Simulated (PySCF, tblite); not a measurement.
# C₇H₇N (triplet): geometry, infrared bands and EPR parameters

What infrared bands and EPR parameters should C₇H₇N (triplet) (`Cc1ccc([N])cc1`) show?

The runs use tblite 0.8.0 and PySCF 2.14.0, with density-fitted response routines of our own; the level of theory stands in each step. All values are computed, except where a source is named. Atoms count from 0, in the outputs and in this text.

### Step 1. The starting structure

15 atoms, charge 0, multiplicity 3; geometry from: force field or distance geometry start.

Bonds of the start (Å): C0–C1 1.49, C1–C2 1.42, C2–C3 1.39, C3–C4 1.38, C4–N5 1.46, C4–C6 1.40, C6–C7 1.39, C7–C1 1.41, C0–H8 1.10, C0–H9 1.09, C0–H10 1.10, C2–H11 1.09, C3–H12 1.09, C6–H13 1.08, C7–H14 1.10.

### Step 2. Geometry optimisation with GFN2-xTB

What the job is given:

```
{"job": {"kind": "relax", "xc": "GFN2-xTB", "basis": "xTB"}, "charge": 0, "multiplicity": 3}
C     -2.223100    -0.233600    -0.111100
C     -0.747500    -0.070100    -0.022800
C      0.090300    -1.204200     0.119600
C      1.468700    -1.050600     0.166600
C      2.038700     0.208600     0.101700
N      3.489700     0.359100     0.152400
C      1.233600     1.340100    -0.052700
C     -0.149300     1.198800    -0.103500
H     -2.566300    -1.103700     0.463200
H     -2.531100    -0.359000    -1.151800
H     -2.746900     0.644800     0.296900
H     -0.357600    -2.199300     0.174500
H      2.093800    -1.936100     0.290900
H      1.681900     2.325100    -0.120700
H     -0.779500     2.088000    -0.225200
```

Started as:

```console
> OMP_NUM_THREADS=1 python probes_run.py task.json out
```

One launch serves the whole session: the jobs run in the order shown.

**Question.** This job is followed by: GFN2-xTB harmonic vibrations, gas phase; UKS B3LYP, pcH-1 on C H N, non-relativistic, mean-field spin-orbit, GIAO. Predict these results of the whole session: strongest single infrared mode (GFN2-xTB); zero-point energy (GFN2-xTB); D, E (B3LYP); g(iso) (B3LYP); ⟨S²⟩; largest a(iso) (averaged by class); potential on the surface of density 0.002 e/bohr³, 1st and 99th percentile.

As calculated:

| quantity | value |
| --- | --- |
| strongest single infrared mode (GFN2-xTB) | 1593 cm⁻¹, 41 km/mol |
| zero-point energy (GFN2-xTB) | 72.3 kcal/mol |
| D, E (B3LYP) | 0.757, 0.001 cm⁻¹ |
| g(iso) (B3LYP) | 2.00288 |
| ⟨S²⟩ | 2.051 (exact 2.00) |
| largest a(iso) (averaged by class) | 13C on C3, C6, 61.9 MHz |
| potential on the surface of density 0.002 e/bohr³, 1st and 99th percentile | -1.71 V and 1.11 V |

What this shows: The optimisation took 14 steps and gained 0.716 eV; among the close pairs (by a distance rule), C4–N5 changed most, from 1.460 to 1.267 Å. The lowest mode is slightly imaginary (15i cm⁻¹), a soft motion within the noise of the Hessian, so the minimum is not strictly shown. The strongest single mode, at 1593 cm⁻¹, is spread over many atoms; the largest shares are those of C2, C7. GFN2-xTB is a fitted tight-binding method: band positions and strengths are rough. Its intensities can rank the bands wrongly. Most of the unpaired spin sits on N5 (1.47 e). The isotropic g lies 0.6 ppt above the free-electron value. The conformer search found further structures of the same energy, which may be mirror or relabelled copies of this one.

Wall time with 15 atoms in the input: PySCF, 96 s, on one thread of Arm Neoverse V1. Time covers all that its run computed. The hosts were shared with other jobs, which can slow a run.
